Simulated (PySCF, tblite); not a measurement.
# C6H12O2: Lewis adducts

What do calculations give for the Lewis adducts of C6H12O2 (`CC(C)CCOC=O`)?

Computed with tblite 0.8.0 and PySCF 2.14.0 and routines of our own; the level stands in each step. Atoms count from 0.

### Step 1. The starting structure

20 atoms, charge 0, multiplicity 1; geometry from: start built from the parent or by distance geometry.

### Step 2. Optimising the geometry with GFN2-xTB

The job: settings as JSON, then the geometry in Å.

```
{"job": {"kind": "relax", "xc": "GFN2-xTB", "basis": "xTB"}, "charge": 0, "multiplicity": 1}
C     -2.217900     0.565400    -0.962400
C     -0.943000     0.456500    -0.184100
C     -1.233000     0.234400     1.323600
C     -0.076200    -0.679000    -0.761600
C      1.292800    -0.862300    -0.071900
O      2.016700     0.365900    -0.209000
C      3.254800     0.343300     0.365100
O      3.775300    -0.597600     0.962500
H     -2.017800     0.752700    -2.017100
H     -2.842100    -0.345700    -0.880100
H     -2.847800     1.399700    -0.591300
H     -0.396600     1.388000    -0.266300
H     -0.354600     0.281800     1.947900
H     -1.731300    -0.725200     1.482400
H     -1.926900     1.045300     1.687300
H      0.077500    -0.490100    -1.787600
H     -0.616500    -1.637400    -0.668100
H      1.841900    -1.666300    -0.602900
H      1.186900    -1.128000     0.980100
H      3.747400     1.319800     0.247700
```

On the command line:

```bash
$ OMP_NUM_THREADS=1 python redox_run.py task.json out
```

This one command runs all jobs of the session in turn.

Log:

```text
step      E/eV     max force
  0    -737.35763    2.842
  1    -737.51423    2.808
  2    -737.54844    1.277
  3    -737.56443    0.214
  4    -737.56684    0.150
  5    -737.56953    0.205
  6    -737.57121    0.133
  7    -737.57218    0.068
  8    -737.57273    0.077
  9    -737.57317    0.096
 10    -737.57356    0.069
 11    -737.57391    0.045
 12    -737.57422    0.046
 13    -737.57449    0.042
 14    -737.57473    0.035
 15    -737.57496    0.030
 16    -737.57516    0.039
 17    -737.57532    0.043
 18    -737.57544    0.029
 19    -737.57554    0.024
 20    -737.57564    0.026
 21    -737.57574    0.026
 22    -737.57582    0.021
 23    -737.57590    0.020
 24    -737.57601    0.027
 25    -737.57615    0.044
 26    -737.57631    0.046
 27    -737.57646    0.032
 28    -737.57661    0.028
 29    -737.57676    0.027
 30    -737.57689    0.029
 31    -737.57698    0.026
 32    -737.57705    0.016
 33    -737.57710    0.018
 34    -737.57716    0.024
 35    -737.57723    0.024
 36    -737.57730    0.024
 37    -737.57739    0.024
 38    -737.57750    0.026
 39    -737.57763    0.028
 40    -737.57775    0.031
 41    -737.57790    0.037
 42    -737.57812    0.049
 43    -737.57839    0.062
 44    -737.57870    0.063
 45    -737.57898    0.045
 46    -737.57926    0.040
 47    -737.57959    0.041
 48    -737.58000    0.043
 49    -737.58031    0.126
 50    -737.57988    0.274
 51    -737.58068    0.044
 52    -737.58081    0.035
 53    -737.58123    0.058
 54    -737.58136    0.042
 55    -737.58170    0.036
 56    -737.58188    0.031
 57    -737.58209    0.029
 58    -737.58221    0.023
 59    -737.58233    0.028
 60    -737.58247    0.030
 61    -737.58268    0.057
 62    -737.58287    0.059
 63    -737.58312    0.070
 64    -737.58333    0.056
 65    -737.58362    0.035
 66    -737.58384    0.040
 67    -737.58411    0.037
 68    -737.58429    0.037
 69    -737.58447    0.038
 70    -737.58458    0.169
 71    -737.58496    0.047
 72    -737.58535    0.037
 73    -737.58595    0.034
 74    -737.58632    0.133
 75    -737.58669    0.096
 76    -737.58746    0.069
 77    -737.58777    0.054
 78    -737.58783    0.182
 79    -737.58829    0.034
 80    -737.58849    0.024
 81    -737.58871    0.057
 82    -737.58880    0.067
 83    -737.58901    0.076
 84    -737.58916    0.044
 85    -737.58932    0.035
 86    -737.58951    0.038
 87    -737.58980    0.038
 88    -737.59010    0.031
 89    -737.59026    0.112
 90    -737.59040    0.033
 91    -737.59051    0.030
 92    -737.59065    0.064
 93    -737.59074    0.052
 94    -737.59085    0.037
 95    -737.59091    0.023
 96    -737.59098    0.021
 97    -737.59107    0.018
 98    -737.59117    0.070
 99    -737.59134    0.044
100    -737.59155    0.052
101    -737.59213    0.141
102    -737.59223    0.103
103    -737.59266    0.033
104    -737.59299    0.177
105    -737.59330    0.089
106    -737.59371    0.051
107    -737.59431    0.076
108    -737.59468    0.041
109    -737.59487    0.107
110    -737.59520    0.072
111    -737.59558    0.056
112    -737.59590    0.085
113    -737.59630    0.095
114    -737.59680    0.096
115    -737.59771    0.067
116    -737.59676    0.474
117    -737.59895    0.059
118    -737.59960    0.089
119    -737.60112    0.195
120    -737.60183    0.048
121    -737.60251    0.042
122    -737.60307    0.090
123    -737.60331    0.044
124    -737.60368    0.042
125    -737.60396    0.043
126    -737.60421    0.042
127    -737.60446    0.033
128    -737.60469    0.043
129    -737.60489    0.035
130    -737.60511    0.057
131    -737.60548    0.050
132    -737.60646    0.086
133    -737.60737    0.099
134    -737.60837    0.101
135    -737.60910    0.101
136    -737.60827    0.340
137    -737.61007    0.082
138    -737.61050    0.089
139    -737.61202    0.064
140    -737.61237    0.098
141    -737.61275    0.120
142    -737.61293    0.125
143    -737.61315    0.075
144    -737.61339    0.064
145    -737.61373    0.040
146    -737.61415    0.053
147    -737.61466    0.051
148    -737.61517    0.044
149    -737.61557    0.061
150    -737.61593    0.069
151    -737.61639    0.064
152    -737.61704    0.066
153    -737.61780    0.074
154    -737.61842    0.043
155    -737.61871    0.043
156    -737.61887    0.041
157    -737.61900    0.061
158    -737.61914    0.057
159    -737.61927    0.047
160    -737.61946    0.037
161    -737.61956    0.032
162    -737.61977    0.031
163    -737.61993    0.036
164    -737.62008    0.037
165    -737.62023    0.029
166    -737.62040    0.026
167    -737.62061    0.029
168    -737.62081    0.033
169    -737.62101    0.030
170    -737.62120    0.035
171    -737.62138    0.036
172    -737.62155    0.032
173    -737.62170    0.026
174    -737.62181    0.024
175    -737.62191    0.027
176    -737.62202    0.026
177    -737.62213    0.024
178    -737.62224    0.023
179    -737.62235    0.022
180    -737.62244    0.017
181    -737.62249    0.014
182    -737.62253    0.013
183    -737.62255    0.011
184    -737.62257    0.012
185    -737.62258    0.015
186    -737.62259    0.016
187    -737.62260    0.014
188    -737.62261    0.013
189    -737.62263    0.014
190    -737.62265    0.017
191    -737.62267    0.018
192    -737.62270    0.018
193    -737.62275    0.021
194    -737.62280    0.023
195    -737.62286    0.021
196    -737.62292    0.017
197    -737.62298    0.018
198    -737.62305    0.017
199    -737.62311    0.016
200    -737.62315    0.016
201    -737.62316    0.011
202    -737.62317    0.005
```

Relaxation path: (not every step is listed)

| step | energy from step 0 (eV) | largest force (eV/Å) |
| --- | --- | --- |
| 0 | 0.0000 | 2.8424 |
| 1 | -0.1566 | 2.8080 |
| 2 | -0.1908 | 1.2772 |
| 3 | -0.2068 | 0.2141 |
| 4 | -0.2092 | 0.1497 |
| 5 | -0.2119 | 0.2051 |
| 6 | -0.2136 | 0.1335 |
| 7 | -0.2146 | 0.0682 |
| 8 | -0.2151 | 0.0770 |
| 26 | -0.2187 | 0.0462 |
| 44 | -0.2211 | 0.0632 |
| 62 | -0.2252 | 0.0587 |
| 80 | -0.2309 | 0.0235 |
| 98 | -0.2335 | 0.0698 |
| 116 | -0.2391 | 0.4743 |
| 134 | -0.2507 | 0.1015 |
| 152 | -0.2594 | 0.0663 |
| 170 | -0.2636 | 0.0353 |
| 188 | -0.2650 | 0.0133 |
| 197 | -0.2654 | 0.0175 |
| 198 | -0.2654 | 0.0175 |
| 199 | -0.2655 | 0.0158 |
| 200 | -0.2655 | 0.0156 |
| 201 | -0.2655 | 0.0114 |
| 202 | -0.2655 | 0.0051 |

Close pairs (by a distance rule), those that changed most:

| bond | before (Å) | after (Å) | change (Å) |
| --- | --- | --- | --- |
| O5–C6 | 1.365 | 1.317 | -0.048 |
| C2–H14 | 1.128 | 1.087 | -0.040 |
| C3–H15 | 1.055 | 1.092 | +0.038 |
| C6–O7 | 1.230 | 1.196 | -0.034 |
| C0–C1 | 1.498 | 1.528 | +0.030 |
| C1–C2 | 1.551 | 1.527 | -0.024 |
| C0–H10 | 1.109 | 1.087 | -0.022 |
| C0–H9 | 1.107 | 1.088 | -0.019 |

The end geometry stands in the next job.

### Step 3. Vibrational analysis with GFN2-xTB

The job: settings as JSON, then the geometry in Å.

```
{"job": {"kind": "ir", "xc": "GFN2-xTB", "basis": "xTB"}, "charge": 0, "multiplicity": 1}
C     -2.036014     0.732291    -0.873443
C     -0.731861     0.400541    -0.149751
C     -0.999218     0.161933     1.334517
C     -0.080204    -0.816568    -0.817886
C      1.306057    -1.162322    -0.280086
O      2.236549    -0.104913    -0.546938
C      2.658934     0.617321     0.469740
O      2.381123     0.481960     1.625517
H     -1.856379     0.923631    -1.929125
H     -2.736588    -0.095856    -0.788087
H     -2.496789     1.616643    -0.440172
H     -0.054909     1.256670    -0.250148
H     -0.071708     0.082582     1.894885
H     -1.576779    -0.749560     1.475642
H     -1.565327     0.993402     1.747727
H      0.008201    -0.626669    -1.889781
H     -0.718106    -1.691666    -0.678827
H      1.697235    -2.044741    -0.793666
H      1.280614    -1.346483     0.796948
H      3.344870     1.393160     0.086861
```

Log:

```text
mode    cm-1     km/mol
  1      47.3      1.72
  2      73.2      1.65
  3     100.5      0.58
  4     188.8      1.89
  5     221.4      1.16
  6     238.3      1.59
  7     276.2     11.88
  8     331.6     12.40
  9     350.0      5.47
 10     395.4      1.71
 11     437.6      3.40
 12     527.3     16.15
 13     727.5     14.36
 14     817.3      1.59
 15     856.8      4.82
 16     928.7      6.25
 17     947.8      8.44
 18     954.8      3.12
 19     969.1      8.92
 20     985.3      0.94
 21    1027.9      9.01
 22    1069.3      5.32
 23    1144.2     64.69
 24    1150.9     72.42
 25    1169.5     73.50
 26    1189.4     24.04
 27    1225.6     24.42
 28    1247.8     12.95
 29    1305.7      2.02
 30    1321.3      2.79
 31    1338.1      6.03
 32    1357.8     15.61
 33    1361.5     12.73
 34    1412.0      4.05
 35    1424.5      3.95
 36    1439.6      4.10
 37    1466.9      1.09
 38    1494.1      0.54
 39    1502.8      1.88
 40    1504.8      1.94
 41    1515.2      5.38
 42    1785.7    487.84
 43    2821.8    103.63
 44    2928.8     36.60
 45    2959.4     19.96
 46    2967.0      3.27
 47    2981.6     46.11
 48    2988.0     28.80
 49    3026.1      3.36
 50    3030.8     70.39
 51    3032.6     52.82
 52    3038.8     17.23
 53    3043.6     56.86
 54    3055.9     15.54
ZPE 452.810  H(298)-E 480.259  G(298)-E 363.924 kJ/mol  S 390.19 J/(mol K)
```

The strongest bands and the atoms that carry them (share of the mass-weighted mode):

| cm⁻¹ | km/mol | atoms |
| --- | --- | --- |
| 1144 | 64.7 | C1 14 %, C6 13 %, O5 13 %, H17 10 % |
| 1151 | 72.4 | C4 16 %, H15 14 %, C3 11 % |
| 1170 | 73.5 | C1 22 %, O5 14 %, H11 10 % |
| 1786 | 487.8 | C6 60 %, O7 38 % |
| 2822 | 103.6 | H19 94 % |
| 3031 | 70.4 | H8 42 %, H13 22 %, H9 15 % |
| 3033 | 52.8 | H9 46 %, H8 23 %, H10 15 % |
| 3044 | 56.9 | H10 59 %, H14 25 % |

### Step 4. Relaxing the molecule at PBE0-D3(BJ)/ma-def2-SVP

Settings changed since step 3:

```diff
@@ -1,2 +1,2 @@
-{"job": {"kind": "ir", "xc": "GFN2-xTB", "basis": "xTB"}, "charge": 0, "multiplicity": 1}
+{"job": {"xc": "PBE0", "basis": "ma-def2-SVP", "d3": "d3bj", "grid": 1, "kind": "geom"}, "charge": 0, "multiplicity": 1}
 C     -2.036014     0.732291    -0.873443
```

Log:

```text
step   0  E = -385.61890452  max force = 0.013763
step   1  E = -385.62077523  max force = 0.002746
step   2  E = -385.62081948  max force = 0.000620
step   3  E = -385.62082550  max force = 0.000497
step   4  E = -385.62082432  max force = 0.000913
step   5  E = -385.62082193  max force = 0.000661
step   6  E = -385.62082452  max force = 0.000381
optimisation converged
```

Wall time 2.1 min (1 thread of Arm Neoverse V1, shared host); peak memory 0.89 GiB.

Step by step:

| step | energy from step 0 (eV) | largest force component (eV/Å) |
| --- | --- | --- |
| 0 | 0.0000 | 0.7077 |
| 1 | -0.0509 | 0.1412 |
| 2 | -0.0521 | 0.0319 |
| 3 | -0.0523 | 0.0256 |
| 4 | -0.0522 | 0.0469 |
| 5 | -0.0522 | 0.0340 |
| 6 | -0.0522 | 0.0196 |

Distances of close pairs at the start and the end, largest changes first:

| bond | before (Å) | after (Å) | change (Å) |
| --- | --- | --- | --- |
| C2–H13 | 1.088 | 1.104 | +0.015 |
| C0–H9 | 1.088 | 1.103 | +0.015 |
| C3–H16 | 1.092 | 1.106 | +0.014 |
| C0–H10 | 1.087 | 1.101 | +0.014 |
| C0–H8 | 1.088 | 1.101 | +0.014 |
| C2–H14 | 1.087 | 1.101 | +0.014 |
| C2–H12 | 1.087 | 1.100 | +0.013 |
| C3–C4 | 1.527 | 1.515 | -0.012 |

The next job starts from the end point, and lists it.

| at the end point | value |
| --- | --- |
| point group (found at 0.08 Å tolerance) | C1 |
| rotational constants (GHz, main isotopes) | 3.228, 1.262, 1.092 |
| dipole moment (D) | 1.97 |

### Step 5. Single point (C6H12O2): wB97X-D3(BJ)/ma-def2-SVP

Geometry: PBE0-D3(BJ)/ma-def2-SVP.

The job: settings as JSON, then the geometry in Å.

```
{"job": {"kind": "sp", "xc": "wB97X", "basis": "ma-def2-SVP", "d3": "d3bj", "grid": 2}, "charge": 0, "multiplicity": 1}
C     -2.052176     0.783482    -0.765789
C     -0.741933     0.405731    -0.082525
C     -0.941877     0.203114     1.415477
C     -0.135657    -0.825384    -0.760825
C      1.257740    -1.218536    -0.315476
O      2.219618    -0.231226    -0.712911
C      2.728897     0.576652     0.208885
O      2.479269     0.567252     1.383008
H     -1.906790     0.993150    -1.837254
H     -2.788811    -0.033555    -0.682354
H     -2.498224     1.678915    -0.305851
H     -0.040519     1.249417    -0.221560
H      0.008059     0.016226     1.936700
H     -1.620583    -0.645111     1.609564
H     -1.391412     1.097605     1.873796
H     -0.118912    -0.673140    -1.853610
H     -0.793605    -1.695722    -0.581250
H      1.572223    -2.145687    -0.815337
H      1.322529    -1.363581     0.772367
H      3.439430     1.278326    -0.273724
```

Log:

```text
coarse grid: 16128 points
cycle   1  E = -385.9908163340  dE =  1.245e+00  |g| = 8.620e-01  |ddm| = 4.989e+00
cycle   2  E = -385.9412706857  dE =  4.955e-02  |g| = 1.077e+00  |ddm| = 1.884e+00
cycle   3  E = -386.1457289128  dE = -2.045e-01  |g| = 1.202e-01  |ddm| = 1.061e+00
cycle   4  E = -386.1478837669  dE = -2.155e-03  |g| = 6.411e-02  |ddm| = 1.652e-01
cycle   5  E = -386.1486554012  dE = -7.716e-04  |g| = 9.478e-03  |ddm| = 7.235e-02
cycle   6  E = -386.1486796293  dE = -2.423e-05  |g| = 2.962e-03  |ddm| = 2.166e-02
cycle   7  E = -386.1486828370  dE = -3.208e-06  |g| = 8.728e-04  |ddm| = 8.536e-03
final grid: 154128 points
cycle   8  E = -386.2154851291  dE = -3.191e-05  |g| = 7.130e-03  |ddm| = 5.637e-02
cycle   9  E = -386.2154847443  dE =  3.848e-07  |g| = 7.672e-03  |ddm| = 1.339e-02
cycle  10  E = -386.2154949252  dE = -1.018e-05  |g| = 4.464e-04  |ddm| = 6.098e-03
cycle  11  E = -386.2154949583  dE = -3.316e-08  |g| = 3.179e-04  |ddm| = 1.103e-03
cycle  12  E = -386.2154949774  dE = -1.910e-08  |g| = 9.190e-05  |ddm| = 5.694e-04
cycle  13  E = -386.2154949794  dE = -1.939e-09  |g| = 1.765e-05  |ddm| = 1.185e-04
converged SCF energy = -386.2154949794
```

Wall time 17 s (1 thread of Arm Neoverse V1, shared host); peak memory 0.98 GiB.

### Step 6. Optimising the geometry with GFN2-xTB

This step treats C₆H₁₃O₂−, `CC(C)CCOC[O-]`.

The job: settings as JSON, then the geometry in Å.

```
{"job": {"kind": "relax", "xc": "GFN2-xTB", "basis": "xTB"}, "charge": -1, "multiplicity": 1}
C     -2.035900     0.777400    -0.771100
C     -0.752700     0.414400    -0.105500
C     -0.924400     0.195500     1.418700
C     -0.138200    -0.810800    -0.781400
C      1.254500    -1.222400    -0.304100
O      2.208600    -0.233000    -0.721700
C      2.729300     0.582500     0.197900
O      2.490700     0.576300     1.388000
H     -1.897800     0.986300    -1.838500
H     -2.798200    -0.036200    -0.677100
H     -2.505100     1.674900    -0.312700
H     -0.049000     1.242700    -0.221700
H     -0.003100     0.018600     1.953300
H     -1.613200    -0.647000     1.600700
H     -1.398900     1.114500     1.874300
H     -0.125300    -0.671200    -1.832600
H     -0.792400    -1.689500    -0.578200
H      1.568700    -2.157100    -0.818800
H      1.320400    -1.357700     0.780800
H      3.448700     1.281200    -0.264900
H      1.956500     1.341200    -0.040900
```

Log:

```text
step      E/eV     max force
  0    -753.27140    8.921
  1    -755.14581    4.661
  2    -755.76104    1.973
  3    -756.02954    1.067
  4    -756.10214    0.815
  5    -756.14458    0.410
  6    -756.15318    0.293
  7    -756.15997    0.236
  8    -756.16584    0.236
  9    -756.17216    0.336
 10    -756.17983    0.399
 11    -756.18759    0.336
 12    -756.19443    0.228
 13    -756.20028    0.202
 14    -756.20676    0.323
 15    -756.21586    0.419
 16    -756.22565    0.319
 17    -756.23263    0.201
 18    -756.23709    0.158
 19    -756.24050    0.240
 20    -756.24365    0.226
 21    -756.24665    0.182
 22    -756.24964    0.174
 23    -756.25295    0.176
 24    -756.25634    0.186
 25    -756.25915    0.105
 26    -756.26159    0.127
 27    -756.26417    0.164
 28    -756.26723    0.220
 29    -756.27020    0.194
 30    -756.27249    0.127
 31    -756.27419    0.114
 32    -756.27593    0.150
 33    -756.27793    0.190
 34    -756.28056    0.161
 35    -756.28309    0.143
 36    -756.28553    0.134
 37    -756.28773    0.164
 38    -756.28964    0.154
 39    -756.29126    0.096
 40    -756.29244    0.106
 41    -756.29301    0.109
 42    -756.29397    0.080
 43    -756.29478    0.060
 44    -756.29583    0.081
 45    -756.29708    0.107
 46    -756.29873    0.107
 47    -756.30029    0.073
 48    -756.30135    0.063
 49    -756.30209    0.054
 50    -756.30281    0.063
 51    -756.30341    0.069
 52    -756.30383    0.074
 53    -756.30436    0.054
 54    -756.30512    0.076
 55    -756.30577    0.075
 56    -756.30645    0.049
 57    -756.30702    0.063
 58    -756.30771    0.089
 59    -756.30866    0.096
 60    -756.30985    0.085
 61    -756.31095    0.075
 62    -756.31190    0.075
 63    -756.31280    0.092
 64    -756.31382    0.099
 65    -756.31490    0.072
 66    -756.31580    0.061
 67    -756.31658    0.061
 68    -756.31748    0.092
 69    -756.31863    0.095
 70    -756.31971    0.067
 71    -756.32046    0.073
 72    -756.32098    0.066
 73    -756.32148    0.050
 74    -756.32194    0.045
 75    -756.32228    0.041
 76    -756.32252    0.040
 77    -756.32273    0.029
 78    -756.32293    0.031
 79    -756.32308    0.028
 80    -756.32318    0.022
 81    -756.32328    0.022
 82    -756.32340    0.026
 83    -756.32354    0.020
 84    -756.32364    0.019
 85    -756.32370    0.017
 86    -756.32375    0.014
 87    -756.32378    0.011
 88    -756.32381    0.010
 89    -756.32383    0.010
```

Along the way: (not every step is listed)

| step | energy from step 0 (eV) | largest force (eV/Å) |
| --- | --- | --- |
| 0 | 0.0000 | 8.9206 |
| 1 | -1.8744 | 4.6614 |
| 2 | -2.4896 | 1.9734 |
| 3 | -2.7581 | 1.0669 |
| 4 | -2.8307 | 0.8147 |
| 5 | -2.8732 | 0.4105 |
| 6 | -2.8818 | 0.2928 |
| 7 | -2.8886 | 0.2362 |
| 8 | -2.8944 | 0.2363 |
| 15 | -2.9445 | 0.4194 |
| 22 | -2.9782 | 0.1743 |
| 29 | -2.9988 | 0.1936 |
| 36 | -3.0141 | 0.1342 |
| 43 | -3.0234 | 0.0602 |
| 50 | -3.0314 | 0.0630 |
| 57 | -3.0356 | 0.0634 |
| 64 | -3.0424 | 0.0988 |
| 71 | -3.0491 | 0.0734 |
| 78 | -3.0515 | 0.0314 |
| 84 | -3.0522 | 0.0189 |
| 85 | -3.0523 | 0.0173 |
| 86 | -3.0524 | 0.0137 |
| 87 | -3.0524 | 0.0108 |
| 88 | -3.0524 | 0.0098 |
| 89 | -3.0524 | 0.0101 |

Close pairs (by a distance rule), those that changed most:

| bond | before (Å) | after (Å) | change (Å) |
| --- | --- | --- | --- |
| O5–C6 | 1.335 | 1.550 | +0.215 |
| C6–O7 | 1.214 | 1.270 | +0.057 |
| C4–O5 | 1.437 | 1.383 | -0.053 |
| C2–H14 | 1.130 | 1.090 | -0.040 |
| C0–C1 | 1.490 | 1.530 | +0.040 |
| C3–H15 | 1.061 | 1.096 | +0.035 |
| C6–H19 | 1.104 | 1.137 | +0.033 |
| C0–H9 | 1.119 | 1.090 | -0.029 |

The next job starts from the end point, and lists it.

### Step 7. Vibrational analysis with GFN2-xTB

The job: settings as JSON, then the geometry in Å.

```
{"job": {"kind": "ir", "xc": "GFN2-xTB", "basis": "xTB"}, "charge": -1, "multiplicity": 1}
C     -2.264414     0.608025    -0.723931
C     -0.829190     0.415487    -0.229300
C     -0.786472     0.370649     1.293930
C     -0.222839    -0.844705    -0.849835
C      1.257331    -1.046017    -0.478334
O      2.046958     0.053097    -0.765148
C      2.691812     0.676496     0.498556
O      2.277707     0.225175     1.611599
H     -2.301376     0.659549    -1.811783
H     -2.888868    -0.225151    -0.400406
H     -2.689471     1.527382    -0.322359
H     -0.220614     1.261672    -0.562177
H      0.256389     0.339842     1.625950
H     -1.309970    -0.510374     1.667059
H     -1.260158     1.258672     1.713339
H     -0.301890    -0.769902    -1.940256
H     -0.784484    -1.728883    -0.527914
H      1.635686    -1.932638    -1.025505
H      1.346691    -1.239723     0.605597
H      3.794090     0.508229     0.275295
H      2.496555     1.773590     0.289943
```

Log:

```text
mode    cm-1     km/mol
  1      49.1      3.10
  2      83.5      4.87
  3     112.9      0.27
  4     145.2     35.04
  5     203.5      3.53
  6     219.6      2.76
  7     310.3      1.41
  8     335.7      6.80
  9     362.2      4.09
 10     405.9      3.68
 11     436.9      4.10
 12     496.1     56.64
 13     590.3     75.77
 14     652.3    179.88
 15     814.9      1.70
 16     883.5     17.34
 17     945.9      6.71
 18     970.4      3.82
 19     989.0      2.17
 20    1000.3     14.96
 21    1031.2      3.31
 22    1066.4     53.41
 23    1095.2     97.81
 24    1152.3     26.00
 25    1159.5     16.86
 26    1189.1     18.80
 27    1233.9     10.04
 28    1240.6     10.91
 29    1252.9     20.93
 30    1294.5     14.60
 31    1329.7     82.78
 32    1338.5     12.06
 33    1349.4     62.14
 34    1358.3     19.74
 35    1380.7    240.73
 36    1400.6      0.46
 37    1418.0      5.64
 38    1457.5     26.33
 39    1484.2      2.41
 40    1501.5      1.46
 41    1507.3     11.44
 42    1514.5      0.13
 43    1515.9      6.90
 44    1532.1    157.77
 45    2299.1    525.74
 46    2481.2    441.39
 47    2742.7    197.37
 48    2804.1     45.09
 49    2909.8     84.86
 50    2919.4    189.39
 51    2928.4     70.34
 52    2953.3     17.81
 53    2986.7     32.49
 54    2993.0     31.94
 55    2996.9    148.00
 56    3000.1    146.31
 57    3009.3     57.35
ZPE 471.542  H(298)-E 499.507  G(298)-E 382.161 kJ/mol  S 393.58 J/(mol K)
```

The strongest bands and the atoms that carry them (share of the mass-weighted mode):

| cm⁻¹ | km/mol | atoms |
| --- | --- | --- |
| 652 | 179.9 | C6 60 %, O7 16 % |
| 1381 | 240.7 | C6 25 %, O7 23 %, H17 16 %, H18 14 % |
| 1532 | 157.8 | H19 39 %, H20 38 %, C6 12 % |
| 2299 | 525.7 | H19 56 %, H20 37 % |
| 2481 | 441.4 | H20 58 %, H19 39 % |
| 2743 | 197.4 | H17 90 % |
| 2919 | 189.4 | H12 86 % |
| 2997 | 148.0 | H9 38 %, H10 25 %, H13 24 % |

(Continued in part 2 of 3.)
